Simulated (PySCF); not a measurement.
# C₂H₇GaO: core binding energies at several levels of theory

Aim: compute the core binding energies of C₂H₇GaO (`C[O][GaH][CH3]`) at several levels, and see how far they spread and what each costs.

Computed with PySCF 2.14.0, with density-fitted response routines of our own, on a single molecule in the gas phase. Atoms count from 0, in the outputs and in this text.

## 1. Starting geometry

11 atoms, charge 0, multiplicity 1; geometry from: GFN2-xTB. The atoms were then displaced at random by about 0.01 Å, so the start is not that level's minimum.

Bonds of the start (Å): C0–O1 1.39, O1–Ga2 1.71, Ga2–C3 2.07, C0–H4 1.09, C0–H5 1.09, C0–H6 1.12, Ga2–H7 1.57, C3–H8 1.10, C3–H9 1.09, C3–H10 1.05.

## 2. Optimising the geometry at PBE0-D3(BJ)/def2-SVP

Job settings and geometry (Å):

```
{"job": {"xc": "PBE0", "basis": "def2-SVP", "d3": "d3bj", "grid": 1, "shake": 0.01, "kind": "geom"}, "charge": 0, "multiplicity": 1}
C     -2.189870    -0.508970     0.288410
O     -0.884790    -0.049800     0.123070
Ga     0.514560     0.840170    -0.283400
C      2.287300    -0.039030     0.323800
H     -2.367170    -1.406460    -0.302050
H     -2.403720    -0.689100     1.337540
H     -2.910050     0.270830    -0.059060
H      0.308140     2.197940    -1.041550
H      2.060630    -1.105120     0.454410
H      2.567570     0.351360     1.303990
H      3.055510     0.112340    -0.375890
```

Started as:

```sh
OMP_NUM_THREADS=1 python probes_run.py task.json out
```

The driver reads the jobs from task.json and runs them one after another.

Standard output:

```text
step   0  E = -2079.70278580  max force = 0.054626
step   1  E = -2079.71312415  max force = 0.017589
step   2  E = -2079.71488918  max force = 0.007436
step   3  E = -2079.71701663  max force = 0.012256
step   4  E = -2079.71817155  max force = 0.011246
step   5  E = -2079.71888428  max force = 0.004880
step   6  E = -2079.71904714  max force = 0.001050
step   7  E = -2079.71905773  max force = 0.000377
optimisation converged
```

It took 31 s on 1 thread of Arm Neoverse V2, shared host; peak memory 0.44 GiB.

Step by step:

```
step  energy from step 0 (eV)  largest force component (eV/Å)
   0                   0.0000                          2.8090
   1                  -0.2813                          0.9045
   2                  -0.3293                          0.3824
   3                  -0.3872                          0.6302
   4                  -0.4187                          0.5783
   5                  -0.4381                          0.2509
   6                  -0.4425                          0.0540
   7                  -0.4428                          0.0194
```

Distances of close pairs at the start and the end, largest changes first:

```
  bond  before (Å)  after (Å)  change (Å)
Ga2–C3       2.070      1.952      -0.118
O1–Ga2       1.707      1.790      +0.083
C3–H10       1.050      1.100      +0.050
 C0–H5       1.086      1.106      +0.020
 C0–H4       1.089      1.106      +0.017
 C3–H9       1.092      1.102      +0.010
 C0–H6       1.117      1.109      -0.008
Ga2–H7       1.569      1.571      +0.002
```

The end geometry stands in the next job.

| at the end point | value |
| --- | --- |
| point group (found at 0.08 Å tolerance) | C1 |
| rotational constants (GHz, main isotopes) | 15.442, 2.608, 2.296 |
| dipole moment (D) | 0.98 |

## 3. Core holes by ΔSCF: SCAN, X2C

Job settings and geometry (Å):

```
{"job": {"kind": "xps"}, "charge": 0, "multiplicity": 1}
C     -2.164249    -0.407719     0.242705
O     -0.792443    -0.568252     0.418416
Ga     0.481514     0.564164    -0.128157
C      2.297532    -0.006590     0.302049
H     -2.572808    -1.198992    -0.413337
H     -2.690025    -0.486104     1.212035
H     -2.442940     0.567222    -0.205676
H     -0.047566     1.851936    -0.855917
H      2.329312    -1.093353     0.464407
H      2.632999     0.487839     1.228001
H      3.006799     0.263812    -0.494605
```

With the program's defaults for keys left out, this is: delta-SCF UKS SCAN, pcX-2 on the ionised atom, pcseg-1 elsewhere, spin-free X2C.

Standard output:

```text
ground state, core basis on atom 0 (C), 135 functions
  cycle   1  E = -2095.21316317  |g| = 7.87e-01
  cycle   2  E = -2094.13402080  |g| = 2.22e+00
  cycle   3  E = -2095.32245321  |g| = 3.28e-01
  cycle   4  E = -2095.34835665  |g| = 1.21e-01
  cycle   5  E = -2095.35227816  |g| = 2.34e-02
  cycle   6  E = -2095.35247796  |g| = 4.37e-03
  cycle   7  E = -2095.35248641  |g| = 9.60e-04
  cycle   8  E = -2095.35248592  |g| = 3.11e-04
  E(ground) = -2095.61581605 Eh
hole in C 1s of atom 0
  cycle   1  E = -2084.07520038  |g| = 1.50e+00
  cycle   2  E = -2082.35166095  |g| = 2.29e+00
  cycle   3  E = -2084.38900995  |g| = 7.01e-01
  cycle   4  E = -2084.52996833  |g| = 5.04e-01
  cycle   5  E = -2084.62236407  |g| = 1.16e-01
  cycle   6  E = -2084.62671436  |g| = 4.73e-02
  cycle   7  E = -2084.62784570  |g| = 1.24e-02
  cycle   8  E = -2084.62793555  |g| = 4.11e-03
  cycle   9  E = -2084.62795432  |g| = 1.57e-03
  cycle  10  E = -2084.62795691  |g| = 6.01e-04
  cycle  11  E = -2084.62795787  |g| = 1.19e-04
  E(ion) = -2084.89075234 Eh   <S^2> = 0.7716   hole on atom = 1.000   binding energy = 291.844 eV
ground state, core basis on atom 1 (O), 135 functions
  cycle   1  E = -2095.38183583  |g| = 1.07e-01
  cycle   2  E = -2095.37875492  |g| = 1.39e-01
  cycle   3  E = -2095.38172871  |g| = 6.40e-02
  cycle   4  E = -2095.38247742  |g| = 6.79e-03
  cycle   5  E = -2095.38248693  |g| = 1.16e-03
  cycle   6  E = -2095.38248771  |g| = 2.26e-04
  E(ground) = -2095.64372402 Eh
hole in O 1s of atom 1
  cycle   1  E = -2074.80285465  |g| = 2.23e+00
  cycle   2  E = -2074.29112796  |g| = 2.26e+00
  cycle   3  E = -2075.59756737  |g| = 4.04e-01
  cycle   4  E = -2075.63801403  |g| = 1.31e-01
  cycle   5  E = -2075.64526465  |g| = 5.80e-02
  cycle   6  E = -2075.64721145  |g| = 1.12e-02
  cycle   7  E = -2075.64727308  |g| = 3.57e-03
  cycle   8  E = -2075.64728099  |g| = 1.12e-03
  cycle   9  E = -2075.64727993  |g| = 3.52e-04
  E(ion) = -2075.90964047 Eh   <S^2> = 0.7631   hole on atom = 1.000   binding energy = 536.992 eV
ground state, core basis on atom 3 (C), 135 functions
  cycle   1  E = -2095.35077407  |g| = 1.03e-01
  cycle   2  E = -2095.34475520  |g| = 1.94e-01
  cycle   3  E = -2095.35211477  |g| = 2.27e-02
  cycle   4  E = -2095.35221043  |g| = 7.41e-03
  cycle   5  E = -2095.35222597  |g| = 1.50e-03
  cycle   6  E = -2095.35222716  |g| = 1.67e-04
  E(ground) = -2095.61589836 Eh
hole in C 1s of atom 3
  cycle   1  E = -2084.11706981  |g| = 1.50e+00
  cycle   2  E = -2083.51890752  |g| = 1.75e+00
  cycle   3  E = -2084.63432807  |g| = 3.64e-01
  cycle   4  E = -2084.60334647  |g| = 4.48e-01
  cycle   5  E = -2084.68841739  |g| = 6.50e-02
  cycle   6  E = -2084.69019599  |g| = 1.47e-02
  cycle   7  E = -2084.69028822  |g| = 7.74e-03
  cycle   8  E = -2084.69032189  |g| = 1.71e-03
  cycle   9  E = -2084.69032410  |g| = 7.31e-04
  cycle  10  E = -2084.69032658  |g| = 2.97e-04
  E(ion) = -2084.95264871 Eh   <S^2> = 0.7682   hole on atom = 1.000   binding energy = 290.162 eV
```

It took 12 s on 1 thread of Arm Neoverse V2, shared host; peak memory 0.45 GiB.

Binding energies by hole, beside the orbital energy of the ground state; the difference holds orbital relaxation and, for a density functional, its self-interaction error:

```
     hole  stands for                 environment  ΔSCF (eV)  −ε (eV)   ⟨S²⟩
C1s on C0          C0   methyl carbon bonded to O     291.84    274.5  0.772
O1s on O1          O1      oxygen bonded to C, Ga     536.99    516.0  0.763
C1s on C3          C3  methyl carbon bonded to Ga     290.16    273.4  0.768
```

## 4. Core-electron binding energies: B3LYP, X2C

Same as in step 3 but for these lines:

```diff
@@ -1,2 +1,2 @@
-{"job": {"kind": "xps"}, "charge": 0, "multiplicity": 1}
+{"job": {"kind": "xps", "xc": "B3LYP"}, "charge": 0, "multiplicity": 1}
 C     -2.164249    -0.407719     0.242705
```

Method: delta-SCF UKS B3LYP, pcX-2 on the ionised atom, pcseg-1 elsewhere, spin-free X2C.

Standard output:

```text
ground state, core basis on atom 0 (C), 135 functions
  cycle   1  E = -2095.43119167  |g| = 7.76e-01
  cycle   2  E = -2094.71627585  |g| = 1.93e+00
  cycle   3  E = -2095.54948742  |g| = 2.13e-01
  cycle   4  E = -2095.55860505  |g| = 1.06e-01
  cycle   5  E = -2095.56151578  |g| = 1.11e-02
  cycle   6  E = -2095.56155309  |g| = 1.79e-03
  cycle   7  E = -2095.56155436  |g| = 4.88e-04
  E(ground) = -2095.56485652 Eh
hole in C 1s of atom 0
  cycle   1  E = -2084.28818362  |g| = 1.50e+00
  cycle   2  E = -2083.44368209  |g| = 1.94e+00
  cycle   3  E = -2084.78253072  |g| = 3.31e-01
  cycle   4  E = -2084.81596648  |g| = 1.91e-01
  cycle   5  E = -2084.83259298  |g| = 5.80e-02
  cycle   6  E = -2084.83381695  |g| = 1.91e-02
  cycle   7  E = -2084.83397319  |g| = 3.92e-03
  cycle   8  E = -2084.83398468  |g| = 1.36e-03
  cycle   9  E = -2084.83398582  |g| = 4.66e-04
  E(ion) = -2084.83728694 Eh   <S^2> = 0.7610   hole on atom = 1.000   binding energy = 291.912 eV
ground state, core basis on atom 1 (O), 135 functions
  cycle   1  E = -2095.59000741  |g| = 7.23e-02
  cycle   2  E = -2095.58932079  |g| = 7.24e-02
  cycle   3  E = -2095.58995651  |g| = 4.05e-02
  cycle   4  E = -2095.59024474  |g| = 2.56e-03
  cycle   5  E = -2095.59024613  |g| = 3.98e-04
  E(ground) = -2095.59359992 Eh
hole in O 1s of atom 1
  cycle   1  E = -2075.02647806  |g| = 2.25e+00
  cycle   2  E = -2074.62327367  |g| = 2.23e+00
  cycle   3  E = -2075.83614342  |g| = 3.13e-01
  cycle   4  E = -2075.86093585  |g| = 8.89e-02
  cycle   5  E = -2075.86414923  |g| = 3.28e-02
  cycle   6  E = -2075.86472013  |g| = 5.31e-03
  cycle   7  E = -2075.86473340  |g| = 1.89e-03
  cycle   8  E = -2075.86473606  |g| = 4.10e-04
  E(ion) = -2075.86802403 Eh   <S^2> = 0.7574   hole on atom = 1.000   binding energy = 536.760 eV
ground state, core basis on atom 3 (C), 135 functions
  cycle   1  E = -2095.56087034  |g| = 6.42e-02
  cycle   2  E = -2095.55950341  |g| = 9.77e-02
  cycle   3  E = -2095.56128892  |g| = 1.71e-02
  cycle   4  E = -2095.56134273  |g| = 3.60e-03
  cycle   5  E = -2095.56134508  |g| = 7.51e-04
  cycle   6  E = -2095.56134666  |g| = 7.12e-05
  E(ground) = -2095.56463779 Eh
hole in C 1s of atom 3
  cycle   1  E = -2084.32881122  |g| = 1.51e+00
  cycle   2  E = -2083.85547574  |g| = 1.70e+00
  cycle   3  E = -2084.86472407  |g| = 2.68e-01
  cycle   4  E = -2084.87608247  |g| = 2.11e-01
  cycle   5  E = -2084.89389832  |g| = 3.54e-02
  cycle   6  E = -2084.89442493  |g| = 6.16e-03
  cycle   7  E = -2084.89444527  |g| = 2.59e-03
  cycle   8  E = -2084.89444902  |g| = 7.30e-04
  cycle   9  E = -2084.89444905  |g| = 2.44e-04
  E(ion) = -2084.89770491 Eh   <S^2> = 0.7604   hole on atom = 1.000   binding energy = 290.262 eV
```

It took 15 s on 1 thread of Arm Neoverse V2, shared host; peak memory 0.54 GiB.

The holes in one table. −ε is the ground-state orbital energy:

```
     hole  stands for                 environment  ΔSCF (eV)  −ε (eV)   ⟨S²⟩
C1s on C0          C0   methyl carbon bonded to O     291.91    277.9  0.761
O1s on O1          O1      oxygen bonded to C, Ga     536.76    520.2  0.757
C1s on C3          C3  methyl carbon bonded to Ga     290.26    276.7  0.760
```

## 5. Core-electron binding energies: PBE0, X2C

Same as in step 4 but for these lines:

```diff
@@ -1,2 +1,2 @@
-{"job": {"kind": "xps", "xc": "B3LYP"}, "charge": 0, "multiplicity": 1}
+{"job": {"kind": "xps", "xc": "PBE0"}, "charge": 0, "multiplicity": 1}
 C     -2.164249    -0.407719     0.242705
```

With the program's defaults for keys left out, this is: delta-SCF UKS PBE0, pcX-2 on the ionised atom, pcseg-1 elsewhere, spin-free X2C.

Standard output:

```text
ground state, core basis on atom 0 (C), 135 functions
  cycle   1  E = -2094.95063886  |g| = 7.07e-01
  cycle   2  E = -2094.53937910  |g| = 1.54e+00
  cycle   3  E = -2095.05261542  |g| = 1.54e-01
  cycle   4  E = -2095.05730826  |g| = 7.17e-02
  cycle   5  E = -2095.05865804  |g| = 6.63e-03
  cycle   6  E = -2095.05866970  |g| = 8.88e-04
  cycle   7  E = -2095.05866847  |g| = 3.04e-04
  E(ground) = -2095.06190671 Eh
hole in C 1s of atom 0
  cycle   1  E = -2083.80917297  |g| = 1.50e+00
  cycle   2  E = -2083.27396887  |g| = 1.73e+00
  cycle   3  E = -2084.31804941  |g| = 2.87e-01
  cycle   4  E = -2084.34847204  |g| = 9.83e-02
  cycle   5  E = -2084.35310324  |g| = 3.28e-02
  cycle   6  E = -2084.35367243  |g| = 5.42e-03
  cycle   7  E = -2084.35368584  |g| = 3.06e-03
  cycle   8  E = -2084.35369197  |g| = 1.77e-03
  cycle   9  E = -2084.35369485  |g| = 4.20e-04
  E(ion) = -2084.35693794 Eh   <S^2> = 0.7645   hole on atom = 1.000   binding energy = 291.297 eV
ground state, core basis on atom 1 (O), 135 functions
  cycle   1  E = -2095.08797318  |g| = 9.39e-02
  cycle   2  E = -2095.08751591  |g| = 6.22e-02
  cycle   3  E = -2095.08766979  |g| = 5.50e-02
  cycle   4  E = -2095.08819508  |g| = 3.03e-03
  cycle   5  E = -2095.08819753  |g| = 5.23e-04
  cycle   6  E = -2095.08819743  |g| = 8.18e-05
  E(ground) = -2095.09148072 Eh
hole in O 1s of atom 1
  cycle   1  E = -2074.54002642  |g| = 2.24e+00
  cycle   2  E = -2074.26331216  |g| = 2.11e+00
  cycle   3  E = -2075.35599399  |g| = 2.91e-01
  cycle   4  E = -2075.37833337  |g| = 7.35e-02
  cycle   5  E = -2075.38046483  |g| = 2.58e-02
  cycle   6  E = -2075.38081316  |g| = 4.22e-03
  cycle   7  E = -2075.38082125  |g| = 1.78e-03
  cycle   8  E = -2075.38082273  |g| = 4.29e-04
  E(ion) = -2075.38404276 Eh   <S^2> = 0.7588   hole on atom = 1.000   binding energy = 536.267 eV
ground state, core basis on atom 3 (C), 135 functions
  cycle   1  E = -2095.05791428  |g| = 8.23e-02
  cycle   2  E = -2095.05636599  |g| = 1.08e-01
  cycle   3  E = -2095.05848650  |g| = 2.31e-02
  cycle   4  E = -2095.05858976  |g| = 2.41e-03
  cycle   5  E = -2095.05859126  |g| = 6.65e-04
  cycle   6  E = -2095.05859127  |g| = 5.88e-05
  E(ground) = -2095.06181689 Eh
hole in C 1s of atom 3
  cycle   1  E = -2083.84667833  |g| = 1.51e+00
  cycle   2  E = -2083.51821509  |g| = 1.57e+00
  cycle   3  E = -2084.38647526  |g| = 2.46e-01
  cycle   4  E = -2084.40219572  |g| = 1.51e-01
  cycle   5  E = -2084.41123006  |g| = 3.04e-02
  cycle   6  E = -2084.41161744  |g| = 4.89e-03
  cycle   7  E = -2084.41163068  |g| = 2.40e-03
  cycle   8  E = -2084.41163561  |g| = 7.66e-04
  cycle   9  E = -2084.41163666  |g| = 1.94e-04
  E(ion) = -2084.41482580 Eh   <S^2> = 0.7636   hole on atom = 1.000   binding energy = 289.719 eV
```

Wall time 16 s (1 thread of Arm Neoverse V2, shared host); peak memory 0.53 GiB.

The holes in one table. −ε is the ground-state orbital energy:

```
     hole  stands for                 environment  ΔSCF (eV)  −ε (eV)   ⟨S²⟩
C1s on C0          C0   methyl carbon bonded to O     291.30    279.1  0.765
O1s on O1          O1      oxygen bonded to C, Ga     536.27    522.3  0.759
C1s on C3          C3  methyl carbon bonded to Ga     289.72    278.1  0.764
```

## 6. Core holes by ΔSCF: PBE, X2C

Same as in step 5 but for these lines:

```diff
@@ -1,2 +1,2 @@
-{"job": {"kind": "xps", "xc": "PBE0"}, "charge": 0, "multiplicity": 1}
+{"job": {"kind": "xps", "xc": "PBE"}, "charge": 0, "multiplicity": 1}
 C     -2.164249    -0.407719     0.242705
```

With the program's defaults for keys left out, this is: delta-SCF UKS PBE, pcX-2 on the ionised atom, pcseg-1 elsewhere, spin-free X2C.

Standard output:

```text
ground state, core basis on atom 0 (C), 135 functions
  cycle   1  E = -2094.84730685  |g| = 8.63e-01
  cycle   2  E = -2093.00426068  |g| = 2.72e+00
  cycle   3  E = -2094.96715806  |g| = 4.23e-01
  cycle   4  E = -2095.00739188  |g| = 1.92e-01
  cycle   5  E = -2095.01646157  |g| = 3.78e-02
  cycle   6  E = -2095.01698266  |g| = 9.68e-03
  cycle   7  E = -2095.01701148  |g| = 3.52e-03
  cycle   8  E = -2095.01701317  |g| = 9.90e-04
  cycle   9  E = -2095.01701283  |g| = 2.31e-04
  E(ground) = -2095.02133725 Eh
hole in C 1s of atom 0
  cycle   1  E = -2083.77907067  |g| = 1.51e+00
  cycle   2  E = -2081.22154349  |g| = 2.59e+00
  cycle   3  E = -2083.73216280  |g| = 1.12e+00
  cycle   4  E = -2084.19766921  |g| = 5.89e-01
  cycle   5  E = -2084.31132508  |g| = 1.82e-01
  cycle   6  E = -2084.32203700  |g| = 8.57e-02
  cycle   7  E = -2084.32593404  |g| = 1.49e-02
  cycle   8  E = -2084.32605570  |g| = 4.04e-03
  cycle   9  E = -2084.32606306  |g| = 6.91e-04
  cycle  10  E = -2084.32606364  |g| = 2.42e-04
  E(ion) = -2084.33040037 Eh   <S^2> = 0.7618   hole on atom = 1.000   binding energy = 290.915 eV
ground state, core basis on atom 1 (O), 135 functions
  cycle   1  E = -2095.04530236  |g| = 1.19e-01
  cycle   2  E = -2095.04279010  |g| = 1.25e-01
  cycle   3  E = -2095.04362962  |g| = 1.05e-01
  cycle   4  E = -2095.04568894  |g| = 6.20e-03
  cycle   5  E = -2095.04569460  |g| = 1.43e-03
  cycle   6  E = -2095.04569395  |g| = 4.24e-04
  E(ground) = -2095.05006942 Eh
hole in O 1s of atom 1
  cycle   1  E = -2074.50077490  |g| = 2.26e+00
  cycle   2  E = -2073.65925512  |g| = 2.52e+00
  cycle   3  E = -2075.28036256  |g| = 4.38e-01
  cycle   4  E = -2075.32529802  |g| = 1.93e-01
  cycle   5  E = -2075.34113619  |g| = 8.09e-02
  cycle   6  E = -2075.34472618  |g| = 1.14e-02
  cycle   7  E = -2075.34479696  |g| = 3.53e-03
  cycle   8  E = -2075.34480252  |g| = 6.72e-04
  cycle   9  E = -2075.34480328  |g| = 1.93e-04
  E(ion) = -2075.34908253 Eh   <S^2> = 0.7571   hole on atom = 1.000   binding energy = 536.091 eV
ground state, core basis on atom 3 (C), 135 functions
  cycle   1  E = -2095.01608026  |g| = 9.43e-02
  cycle   2  E = -2095.01160241  |g| = 1.62e-01
  cycle   3  E = -2095.01639791  |g| = 4.62e-02
  cycle   4  E = -2095.01682019  |g| = 7.81e-03
  cycle   5  E = -2095.01683701  |g| = 1.96e-03
  cycle   6  E = -2095.01683959  |g| = 2.77e-04
  E(ground) = -2095.02115577 Eh
hole in C 1s of atom 3
  cycle   1  E = -2083.81606310  |g| = 1.52e+00
  cycle   2  E = -2082.80070494  |g| = 2.03e+00
  cycle   3  E = -2084.28656783  |g| = 4.63e-01
  cycle   4  E = -2084.11072731  |g| = 7.81e-01
  cycle   5  E = -2084.37938068  |g| = 8.23e-02
  cycle   6  E = -2084.38271965  |g| = 3.03e-02
  cycle   7  E = -2084.38310293  |g| = 1.21e-02
  cycle   8  E = -2084.38318460  |g| = 2.17e-03
  cycle   9  E = -2084.38318586  |g| = 5.27e-04
  cycle  10  E = -2084.38318659  |g| = 2.35e-04
  E(ion) = -2084.38744946 Eh   <S^2> = 0.7611   hole on atom = 1.000   binding energy = 289.358 eV
```

Wall time 8 s (1 thread of Arm Neoverse V2, shared host); peak memory 0.53 GiB.

Binding energies by hole, beside the orbital energy of the ground state; the difference holds orbital relaxation and, for a density functional, its self-interaction error:

```
     hole  stands for                 environment  ΔSCF (eV)  −ε (eV)   ⟨S²⟩
C1s on C0          C0   methyl carbon bonded to O     290.92    269.9  0.762
O1s on O1          O1      oxygen bonded to C, Ga     536.09    510.0  0.757
C1s on C3          C3  methyl carbon bonded to Ga     289.36    268.9  0.761
```

## 7. Core-electron binding energies: HF, X2C

Same as in step 6 but for these lines:

```diff
@@ -1,2 +1,2 @@
-{"job": {"kind": "xps", "xc": "PBE"}, "charge": 0, "multiplicity": 1}
+{"job": {"kind": "xps", "xc": "HF"}, "charge": 0, "multiplicity": 1}
 C     -2.164249    -0.407719     0.242705
```

Level: delta-SCF UKS HF, pcX-2 on the ionised atom, pcseg-1 elsewhere, spin-free X2C.

Standard output:

```text
ground state, core basis on atom 0 (C), 135 functions
  cycle   1  E = -2092.78797400  |g| = 5.69e-01
  cycle   2  E = -2092.84061829  |g| = 3.91e-01
  cycle   3  E = -2092.86919324  |g| = 5.65e-02
  cycle   4  E = -2092.87030405  |g| = 1.14e-02
  cycle   5  E = -2092.87034749  |g| = 2.58e-03
  cycle   6  E = -2092.87035044  |g| = 5.47e-04
  cycle   7  E = -2092.87035063  |g| = 1.51e-04
  E(ground) = -2092.87035063 Eh
hole in C 1s of atom 0
  cycle   1  E = -2081.60540318  |g| = 1.48e+00
  cycle   2  E = -2081.95842625  |g| = 7.63e-01
  cycle   3  E = -2082.14174426  |g| = 1.20e-01
  cycle   4  E = -2082.14730825  |g| = 3.85e-02
  cycle   5  E = -2082.14815934  |g| = 1.89e-02
  cycle   6  E = -2082.14876533  |g| = 1.12e-02
  cycle   7  E = -2082.14912939  |g| = 3.88e-03
  cycle   8  E = -2082.14917012  |g| = 1.31e-03
  cycle   9  E = -2082.14917308  |g| = 5.90e-04
  cycle  10  E = -2082.14917367  |g| = 2.89e-04
  E(ion) = -2082.14917367 Eh   <S^2> = 0.7954   hole on atom = 1.000   binding energy = 291.738 eV
ground state, core basis on atom 1 (O), 135 functions
  cycle   1  E = -2092.90309485  |g| = 3.77e-02
  cycle   2  E = -2092.90321909  |g| = 1.04e-02
  cycle   3  E = -2092.90323344  |g| = 6.08e-03
  cycle   4  E = -2092.90323944  |g| = 5.47e-04
  cycle   5  E = -2092.90323960  |g| = 2.05e-04
  E(ground) = -2092.90323960 Eh
hole in O 1s of atom 1
  cycle   1  E = -2072.37029042  |g| = 2.21e+00
  cycle   2  E = -2072.88644138  |g| = 1.21e+00
  cycle   3  E = -2073.19948980  |g| = 1.04e-01
  cycle   4  E = -2073.20273633  |g| = 2.17e-02
  cycle   5  E = -2073.20311767  |g| = 1.15e-02
  cycle   6  E = -2073.20326585  |g| = 4.09e-03
  cycle   7  E = -2073.20328869  |g| = 1.21e-03
  cycle   8  E = -2073.20329039  |g| = 4.27e-04
  E(ion) = -2073.20329039 Eh   <S^2> = 0.7700   hole on atom = 1.000   binding energy = 536.063 eV
ground state, core basis on atom 3 (C), 135 functions
  cycle   1  E = -2092.87064778  |g| = 4.96e-02
  cycle   2  E = -2092.87089582  |g| = 3.21e-02
  cycle   3  E = -2092.87107919  |g| = 3.64e-03
  cycle   4  E = -2092.87108275  |g| = 4.72e-04
  E(ground) = -2092.87108275 Eh
hole in C 1s of atom 3
  cycle   1  E = -2081.65266363  |g| = 1.49e+00
  cycle   2  E = -2082.01226760  |g| = 7.76e-01
  cycle   3  E = -2082.20987736  |g| = 9.68e-02
  cycle   4  E = -2082.21393814  |g| = 2.19e-02
  cycle   5  E = -2082.21448457  |g| = 1.53e-02
  cycle   6  E = -2082.21482476  |g| = 8.14e-03
  cycle   7  E = -2082.21498605  |g| = 2.38e-03
  cycle   8  E = -2082.21499918  |g| = 6.72e-04
  cycle   9  E = -2082.21499991  |g| = 2.79e-04
  E(ion) = -2082.21499991 Eh   <S^2> = 0.7865   hole on atom = 1.000   binding energy = 289.967 eV
```

Run time: 9.6 s. Hardware: 1 thread of Arm Neoverse V2, shared host; peak memory 0.53 GiB.

Binding energies by hole, beside the orbital energy of the ground state; the difference holds orbital relaxation and, for a density functional, its self-interaction error:

| hole | stands for | environment | ΔSCF (eV) | −ε (eV) | ⟨S²⟩ |
| --- | --- | --- | --- | --- | --- |
| C1s on C0 | C0 | methyl carbon bonded to O | 291.74 | 306.5 | 0.795 |
| O1s on O1 | O1 | oxygen bonded to C, Ga | 536.06 | 558.7 | 0.770 |
| C1s on C3 | C3 | methyl carbon bonded to Ga | 289.97 | 305.3 | 0.786 |

(Part 1 of 2 ends here.)
